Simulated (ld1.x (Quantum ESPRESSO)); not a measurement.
# Pseudopotential generation for indium: PAW, LDA (PW92), part 2 of 2

Task: generate the file, and judge it by its errors in other configurations, its logarithmic derivatives, its ghosts and its cutoff.

ld1.x (Quantum ESPRESSO) 7.5; LDA (PW92), scalar-relativistic. Step numbers count through all parts.

## Step 3: Testing the new file in other configurations

Contents of In.test.in:

```
 &input
   title='In', zed=49., rel=1, dft='PW', iswitch=2,
   config='[Kr] 4d10 5s2 5p1'
 /
 &test
   file_pseudo='In.UPF', nconf=10,
   configts(1)='4d10 5s2 5p1',
   configts(2)='4d10 5s2 5p0',
   configts(3)='4d10 5s1 5p0',
   configts(4)='4d10 5s0 5p0',
   configts(5)='4d10 5s1 5p1',
   configts(6)='4d10 5s2 5p1.3',
   configts(7)='4d10 5s2 5p0.5',
   configts(8)='4d9 5s2 5p1',
   configts(9)='4d10 5s2 5p1', lsdts(9)=1,
   configts(10)='4d10 5s1 5p0', lsdts(10)=1
 /
```

Launch:

```
$ ld1.x < In.test.in > In.test.out
```

In.test.out, the pseudopotential blocks:

```text
     ---------------------- Testing the pseudopotential ----------------------

     In
     scalar relativistic calculation

     atomic number is 49.00   valence charge is 13.00
     dft =SLA  PW   NOGX NOGC   lsd =0 sic =0 latt =0  beta=0.20 tr2=1.0E-14
     mesh =1241 r(mesh) = 100.30140 xmin = -7.00 dx = 0.01250

     n l     nl             e AE (Ry)        e PS (Ry)    De AE-PS (Ry)
     3 2     4D   1(10.00)       -1.37571       -1.37573        0.00002
     1 0     5S   1( 2.00)       -0.62342       -0.62342        0.00000
     2 1     5P   1( 1.00)       -0.19830       -0.19830        0.00000

     eps = 1.7E-18  iter =  6

     Etot =  -11752.893633 Ry,   -5876.446817 Ha, -159906.264080 eV
     Etotps =  -400.115547 Ry,    -200.057774 Ha,   -5443.849347 eV

     Ekin =     221.613931 Ry,     110.806965 Ha,    3015.211135 eV
     Encl =    -416.499639 Ry,    -208.249819 Ha,   -5666.766274 eV
     Ehrt =     103.284502 Ry,      51.642251 Ha,    1405.257237 eV
     Ecxc =    -308.514341 Ry,    -154.257170 Ha,   -4197.551445 eV
     (Ecc =     -21.783851 Ry,     -10.891926 Ha,    -296.384397 eV)

     ---------------------- End of pseudopotential test ----------------------

     ---------------------- Testing the pseudopotential ----------------------

     In
     scalar relativistic calculation

     atomic number is 49.00   valence charge is 13.00
     dft =SLA  PW   NOGX NOGC   lsd =0 sic =0 latt =0  beta=0.20 tr2=1.0E-14
     mesh =1241 r(mesh) = 100.30140 xmin = -7.00 dx = 0.01250

     n l     nl             e AE (Ry)        e PS (Ry)    De AE-PS (Ry)
     3 2     4D   1(10.00)       -1.92985       -1.92963       -0.00022
     1 0     5S   1( 2.00)       -1.12470       -1.12476        0.00005
     2 1     5P   1( 0.00)       -0.63883       -0.63884        0.00001

     eps = 3.4E-15  iter = 11

     Etot =  -11752.482873 Ry,   -5876.241436 Ha, -159900.675402 eV
     Etotps =  -399.704704 Ry,    -199.852352 Ha,   -5438.259542 eV
     dEtot_ae =       0.410760 Ry
     dEtot_ps =       0.410843 Ry,   Delta E=      -0.000083 Ry

     Ekin =     221.333534 Ry,     110.666767 Ha,    3011.396144 eV
     Encl =    -409.302430 Ry,    -204.651215 Ha,   -5568.843259 eV
     Ehrt =      96.420104 Ry,      48.210052 Ha,    1311.862346 eV
     Ecxc =    -308.155912 Ry,    -154.077956 Ha,   -4192.674774 eV
     (Ecc =     -21.783851 Ry,     -10.891926 Ha,    -296.384397 eV)

     ---------------------- End of pseudopotential test ----------------------

     ---------------------- Testing the pseudopotential ----------------------

     In
     scalar relativistic calculation

     atomic number is 49.00   valence charge is 13.00
     dft =SLA  PW   NOGX NOGC   lsd =0 sic =0 latt =0  beta=0.20 tr2=1.0E-14
     mesh =1241 r(mesh) = 100.30140 xmin = -7.00 dx = 0.01250

     n l     nl             e AE (Ry)        e PS (Ry)    De AE-PS (Ry)
     3 2     4D   1(10.00)       -2.70187       -2.70239        0.00052
     1 0     5S   1( 1.00)       -1.77296       -1.77325        0.00029
     2 1     5P   1( 0.00)       -1.21433       -1.21450        0.00018

     eps = 2.2E-15  iter = 10

     Etot =  -11751.038221 Ry,   -5875.519110 Ha, -159881.019906 eV
     Etotps =  -398.259614 Ry,    -199.129807 Ha,   -5418.598089 eV
     dEtot_ae =       1.855413 Ry
     dEtot_ps =       1.855933 Ry,   Delta E=      -0.000521 Ry

     Ekin =     219.829045 Ry,     109.914522 Ha,    2990.926520 eV
     Encl =    -398.066914 Ry,    -199.033457 Ha,   -5415.976272 eV
     Ehrt =      87.556175 Ry,      43.778088 Ha,    1191.262454 eV
     Ecxc =    -307.577920 Ry,    -153.788960 Ha,   -4184.810791 eV
     (Ecc =     -21.783851 Ry,     -10.891926 Ha,    -296.384397 eV)

     ---------------------- End of pseudopotential test ----------------------

     ---------------------- Testing the pseudopotential ----------------------

     In
     scalar relativistic calculation

     atomic number is 49.00   valence charge is 13.00
     dft =SLA  PW   NOGX NOGC   lsd =0 sic =0 latt =0  beta=0.20 tr2=1.0E-14
     mesh =1241 r(mesh) = 100.30140 xmin = -7.00 dx = 0.01250

     n l     nl             e AE (Ry)        e PS (Ry)    De AE-PS (Ry)
     3 2     4D   1(10.00)       -3.53761       -3.54094        0.00333
     1 0     5S   1( 0.00)       -2.45397       -2.45487        0.00090
     2 1     5P   1( 0.00)       -1.82176       -1.82251        0.00075

     eps = 8.7E-15  iter =  6

     Etot =  -11748.926184 Ry,   -5874.463092 Ha, -159852.284180 eV
     Etotps =  -396.146647 Ry,    -198.073324 Ha,   -5389.849715 eV
     dEtot_ae =       3.967449 Ry
     dEtot_ps =       3.968900 Ry,   Delta E=      -0.001450 Ry

     Ekin =     217.301769 Ry,     108.650884 Ha,    2956.541180 eV
     Encl =    -385.144649 Ry,    -192.572325 Ha,   -5240.159903 eV
     Ehrt =      78.666471 Ry,      39.333236 Ha,    1070.311867 eV
     Ecxc =    -306.970238 Ry,    -153.485119 Ha,   -4176.542859 eV
     (Ecc =     -21.783851 Ry,     -10.891926 Ha,    -296.384397 eV)

     ---------------------- End of pseudopotential test ----------------------

     ---------------------- Testing the pseudopotential ----------------------

     In
     scalar relativistic calculation

     atomic number is 49.00   valence charge is 13.00
     dft =SLA  PW   NOGX NOGC   lsd =0 sic =0 latt =0  beta=0.20 tr2=1.0E-14
     mesh =1241 r(mesh) = 100.30140 xmin = -7.00 dx = 0.01250

     n l     nl             e AE (Ry)        e PS (Ry)    De AE-PS (Ry)
     3 2     4D   1(10.00)       -2.04354       -2.04373        0.00019
     1 0     5S   1( 1.00)       -1.19752       -1.19763        0.00011
     2 1     5P   1( 1.00)       -0.69849       -0.69855        0.00006

     eps = 9.5E-15  iter =  9

     Etot =  -11751.990717 Ry,   -5875.995358 Ha, -159893.979278 eV
     Etotps =  -399.212421 Ry,    -199.606210 Ha,   -5431.561688 eV
     dEtot_ae =       0.902916 Ry
     dEtot_ps =       0.903126 Ry,   Delta E=      -0.000210 Ry

     Ekin =     220.746012 Ry,     110.373006 Ha,    3003.402504 eV
     Encl =    -407.048244 Ry,    -203.524122 Ha,   -5538.173495 eV
     Ehrt =      95.101058 Ry,      47.550529 Ha,    1293.915809 eV
     Ecxc =    -308.011247 Ry,    -154.005624 Ha,   -4190.706505 eV
     (Ecc =     -21.783851 Ry,     -10.891926 Ha,    -296.384397 eV)

     ---------------------- End of pseudopotential test ----------------------

     ---------------------- Testing the pseudopotential ----------------------

     In
     scalar relativistic calculation

     atomic number is 49.00   valence charge is 13.00
     dft =SLA  PW   NOGX NOGC   lsd =0 sic =0 latt =0  beta=0.20 tr2=1.0E-14
     mesh =1241 r(mesh) = 100.30140 xmin = -7.00 dx = 0.01250

     n l     nl             e AE (Ry)        e PS (Ry)    De AE-PS (Ry)
     3 2     4D   1(10.00)       -1.24187       -1.24196        0.00009
     1 0     5S   1( 2.00)       -0.49789       -0.49788       -0.00000
     2 1     5P   1( 1.30)       -0.08880       -0.08880       -0.00000

     eps = 9.0E-15  iter =  7

     Etot =  -11752.936328 Ry,   -5876.468164 Ha, -159906.844966 eV
     Etotps =  -400.158249 Ry,    -200.079125 Ha,   -5444.430342 eV
     dEtot_ae =      -0.042694 Ry
     dEtot_ps =      -0.042702 Ry,   Delta E=       0.000008 Ry

     Ekin =     221.625792 Ry,     110.812896 Ha,    3015.372518 eV
     Encl =    -418.210645 Ry,    -209.105323 Ha,   -5690.045697 eV
     Ehrt =     105.024716 Ry,      52.512358 Ha,    1428.934061 eV
     Ecxc =    -308.598113 Ry,    -154.299056 Ha,   -4198.691223 eV
     (Ecc =     -21.783851 Ry,     -10.891926 Ha,    -296.384397 eV)

     ---------------------- End of pseudopotential test ----------------------

     ---------------------- Testing the pseudopotential ----------------------

     In
     scalar relativistic calculation

     atomic number is 49.00   valence charge is 13.00
     dft =SLA  PW   NOGX NOGC   lsd =0 sic =0 latt =0  beta=0.20 tr2=1.0E-14
     mesh =1241 r(mesh) = 100.30140 xmin = -7.00 dx = 0.01250

     n l     nl             e AE (Ry)        e PS (Ry)    De AE-PS (Ry)
     3 2     4D   1(10.00)       -1.63551       -1.63540       -0.00011
     1 0     5S   1( 2.00)       -0.86142       -0.86144        0.00002
     2 1     5P   1( 0.50)       -0.40702       -0.40703        0.00000

     eps = 5.2E-15  iter =  9

     Etot =  -11752.743494 Ry,   -5876.371747 Ha, -159904.221327 eV
     Etotps =  -399.965379 Ry,    -199.982690 Ha,   -5441.806207 eV
     dEtot_ae =       0.150140 Ry
     dEtot_ps =       0.150168 Ry,   Delta E=      -0.000028 Ry

     Ekin =     221.526671 Ry,     110.763335 Ha,    3014.023903 eV
     Encl =    -413.149845 Ry,    -206.574922 Ha,   -5621.190000 eV
     Ehrt =     100.004738 Ry,      50.002369 Ha,    1360.633773 eV
     Ecxc =    -308.346943 Ry,    -154.173472 Ha,   -4195.273883 eV
     (Ecc =     -21.783851 Ry,     -10.891926 Ha,    -296.384397 eV)

     ---------------------- End of pseudopotential test ----------------------

     ---------------------- Testing the pseudopotential ----------------------

     In
     scalar relativistic calculation

     atomic number is 49.00   valence charge is 13.00
     dft =SLA  PW   NOGX NOGC   lsd =0 sic =0 latt =0  beta=0.20 tr2=1.0E-14
     mesh =1241 r(mesh) = 100.30140 xmin = -7.00 dx = 0.01250

     n l     nl             e AE (Ry)        e PS (Ry)    De AE-PS (Ry)
     3 2     4D   1( 9.00)       -2.36235       -2.38186        0.01950  !
     1 0     5S   1( 2.00)       -1.30281       -1.30274       -0.00007
     2 1     5P   1( 1.00)       -0.76319       -0.76390        0.00071

     eps = 4.7E-15  iter = 15

     Etot =  -11751.039321 Ry,   -5875.519660 Ha, -159881.034874 eV
     Etotps =  -398.252101 Ry,    -199.126050 Ha,   -5418.495869 eV
     dEtot_ae =       1.854312 Ry
     dEtot_ps =       1.863446 Ry,   Delta E=      -0.009134 Ry

     Ekin =     216.177744 Ry,     108.088872 Ha,    2941.248042 eV
     Encl =    -398.776299 Ry,    -199.388149 Ha,   -5425.627943 eV
     Ehrt =      91.597732 Ry,      45.798866 Ha,    1246.250631 eV
     Ecxc =    -307.251278 Ry,    -153.625639 Ha,   -4180.366600 eV
     (Ecc =     -21.783851 Ry,     -10.891926 Ha,    -296.384397 eV)

     ---------------------- End of pseudopotential test ----------------------

     ---------------------- Testing the pseudopotential ----------------------

     In
     scalar relativistic calculation

     atomic number is 49.00   valence charge is 13.00
     dft =SLA  PW   NOGX NOGC   lsd =1 sic =0 latt =0  beta=0.20 tr2=1.0E-14
     mesh =1241 r(mesh) = 100.30140 xmin = -7.00 dx = 0.01250

     n l     nl             e AE (Ry)        e PS (Ry)    De AE-PS (Ry)
     3 2     4D   1( 5.00)       -1.37499       -1.37502        0.00004
     1 0     5S   1( 1.00)       -0.63695       -0.63694       -0.00001
     2 1     5P   1( 1.00)       -0.21317       -0.21317       -0.00000
     3 2     4D   2( 5.00)       -1.36946       -1.36946        0.00000
     1 0     5S   2( 1.00)       -0.60236       -0.60239        0.00003
     2 1     5P   2( 0.00)       -0.17571       -0.17572        0.00001

     eps = 4.2E-15  iter = 11

     Etot =  -11752.902911 Ry,   -5876.451456 Ha, -159906.390312 eV
     Etotps =  -400.124821 Ry,    -200.062410 Ha,   -5443.975524 eV
     dEtot_ae =      -0.009278 Ry
     dEtot_ps =      -0.009274 Ry,   Delta E=      -0.000004 Ry

     Ekin =     221.629572 Ry,     110.814786 Ha,    3015.423940 eV
     Encl =    -416.553333 Ry,    -208.276667 Ha,   -5667.496825 eV
     Ehrt =     103.326783 Ry,      51.663391 Ha,    1405.832498 eV
     Ecxc =    -308.527842 Ry,    -154.263921 Ha,   -4197.735137 eV
     (Ecc =     -21.783851 Ry,     -10.891926 Ha,    -296.384397 eV)

     ---------------------- End of pseudopotential test ----------------------

     ---------------------- Testing the pseudopotential ----------------------

     In
     scalar relativistic calculation

     atomic number is 49.00   valence charge is 13.00
     dft =SLA  PW   NOGX NOGC   lsd =1 sic =0 latt =0  beta=0.20 tr2=1.0E-14
     mesh =1241 r(mesh) = 100.30140 xmin = -7.00 dx = 0.01250

     n l     nl             e AE (Ry)        e PS (Ry)    De AE-PS (Ry)
     3 2     4D   1( 5.00)       -2.70899       -2.70940        0.00041
     1 0     5S   1( 1.00)       -1.80357       -1.80378        0.00021
     2 1     5P   1( 0.00)       -1.24304       -1.24317        0.00013
     3 2     4D   2( 5.00)       -2.69036       -2.69076        0.00040
     1 0     5S   2( 0.00)       -1.73200       -1.73248        0.00048
     2 1     5P   2( 0.00)       -1.17429       -1.17458        0.00030

     eps = 3.5E-15  iter = 10

     Etot =  -11751.055864 Ry,   -5875.527932 Ha, -159881.259962 eV
     Etotps =  -398.277200 Ry,    -199.138600 Ha,   -5418.837365 eV
     dEtot_ae =       1.837769 Ry
     dEtot_ps =       1.838347 Ry,   Delta E=      -0.000578 Ry

     Ekin =     219.891620 Ry,     109.945810 Ha,    2991.777908 eV
     Encl =    -398.143328 Ry,    -199.071664 Ha,   -5417.015937 eV
     Ehrt =      87.575142 Ry,      43.787571 Ha,    1191.520505 eV
     Ecxc =    -307.600635 Ry,    -153.800317 Ha,   -4185.119841 eV
     (Ecc =     -21.783851 Ry,     -10.891926 Ha,    -296.384397 eV)

     ---------------------- End of pseudopotential test ----------------------
```

Energies count from the reference configuration 4d10 5s2 5p1; the error is all-electron less pseudo. Spin-polarised rows fill open shells by Hund's rule and count from the unpolarised reference.

| valence configuration | charge | ΔE all-electron (eV) | error AE − PS (meV) |
| --- | --- | --- | --- |
| 4d10 5s2 5p0 | +1 | 5.589 | -1.1 |
| 4d10 5s1 5p0 | +2 | 25.244 | -7.1 |
| 4d10 5s0 5p0 | +3 | 53.980 | -20 |
| 4d10 5s1 5p1 | +1 | 12.285 | -2.9 |
| 4d10 5s2 5p1.3 | -0.3 | -0.581 | +0.1 |
| 4d10 5s2 5p0.5 | +0.5 | 2.043 | -0.4 |
| 4d9 5s2 5p1 | +1 | 25.229 | -124 |
| 4d10 5s2 5p1 (spin-polarised) | 0 | -0.126 | -0.1 |
| 4d10 5s1 5p0 (spin-polarised) | +2 | 25.004 | -7.9 |

## Step 4: Logarithmic derivatives

Taken from the files of the generation run. The phase is arctan(r·u′/u) with u = r·R, unwrapped, with energies in Ry. A pole is an energy at which the radial function vanishes at the test radius. The pseudo phase is shifted by a multiple of π to meet the all-electron one at the reference energy. Levels narrower than the energy grid can be missing from the poles. Left out: s, where the overlap operator is not positive , so their phases aren't trusted. The last column is the largest difference on the grid between −1 and +1 Ry.

```tsv
channel	radius (bohr)	reference (Ry)	poles AE	poles PS	window around the reference with phases within 0.05 rad (Ry)	largest difference near zero (rad)
p	2.66	-0.20	2.10	2.08	below 3.7	0.000
d	2.66	-1.38	-1.27, 4.34	-1.27, 4.33	the whole range	0.000
```

Phases (rad) along the scan:

| E (Ry) | p AE | p PS | d AE | d PS |
| --- | --- | --- | --- | --- |
| -3.00 | 1.326 | 1.325 | 1.346 | 1.346 |
| -2.52 | 1.297 | 1.296 | 1.318 | 1.318 |
| -2.04 | 1.255 | 1.255 | 1.266 | 1.266 |
| -1.56 | 1.190 | 1.190 | 0.924 | 0.924 |
| -1.08 | 1.074 | 1.073 | -1.722 | -1.722 |
| -0.60 | 0.807 | 0.807 | -1.835 | -1.835 |
| -0.12 | 0.019 | 0.019 | -1.919 | -1.919 |
| 0.36 | -0.955 | -0.955 | -2.039 | -2.039 |
| 0.84 | -1.307 | -1.307 | -2.276 | -2.276 |
| 1.32 | -1.452 | -1.452 | -2.884 | -2.884 |
| 1.80 | -1.534 | -1.535 | -3.848 | -3.848 |
| 2.28 | -1.590 | -1.593 | -4.307 | -4.307 |
| 2.76 | -1.637 | -1.644 | -4.493 | -4.494 |
| 3.24 | -1.682 | -1.699 | -4.592 | -4.592 |
| 3.72 | -1.731 | -1.784 | -4.654 | -4.655 |
| 4.20 | -1.795 | -2.059 | -4.701 | -4.701 |
| 4.68 | -1.895 | -4.314 | -4.739 | -4.739 |

## Step 5: Cutoff and ghost test in a Bessel basis

A separate test, outside the generator: the pseudo-atom's Hamiltonian at the reference potential is diagonalised in spherical Bessel functions j_l(qr) that vanish at 20 bohr, with q² up to the cutoff.

No cutoffs are read. The overlap operator is not positive in s (lowest eigenvalue -0.784), so the test is not defined there. Ghost test: ghost state, bound below the all-electron valence or empty levels of the same l: p at -291.7 eV (s not tested).

## Step 6: Results

What follows sums up all 2 parts.

| quantity | value |
| --- | --- |
| cutoffs | not determined |
| bound ghosts | p at -291.67 eV |
| largest test error (AE − PS), unpolarised tests | -124 meV, for 4d9 5s2 5p1 |
| largest phase difference near zero energy, channels read | 0.000 rad |
| lowest eigenvalue of the overlap (Bessel basis) | -0.784 (s) |
| density cutoff estimated by the generator | 682 Ry |

What this shows: A bound ghost (p) makes it unfit for use: electrons can fall into a state that the atom doesn't have. The overlap operator is not positive definite in s, so a plane-wave run would break down once the basis is large enough. The worst unpolarised test, 4d9 5s2 5p1, is off by 124 meV on 25.2 eV; by total energies transferability rates as poor. No cutoffs are read. Near zero energy the phases of the channels with partial waves that could be evaluated agree within 0.001 rad.

Cost: the run behind this took 1.9 s (wall time) on one thread of Arm Neoverse V2. The machine was shared with other jobs.
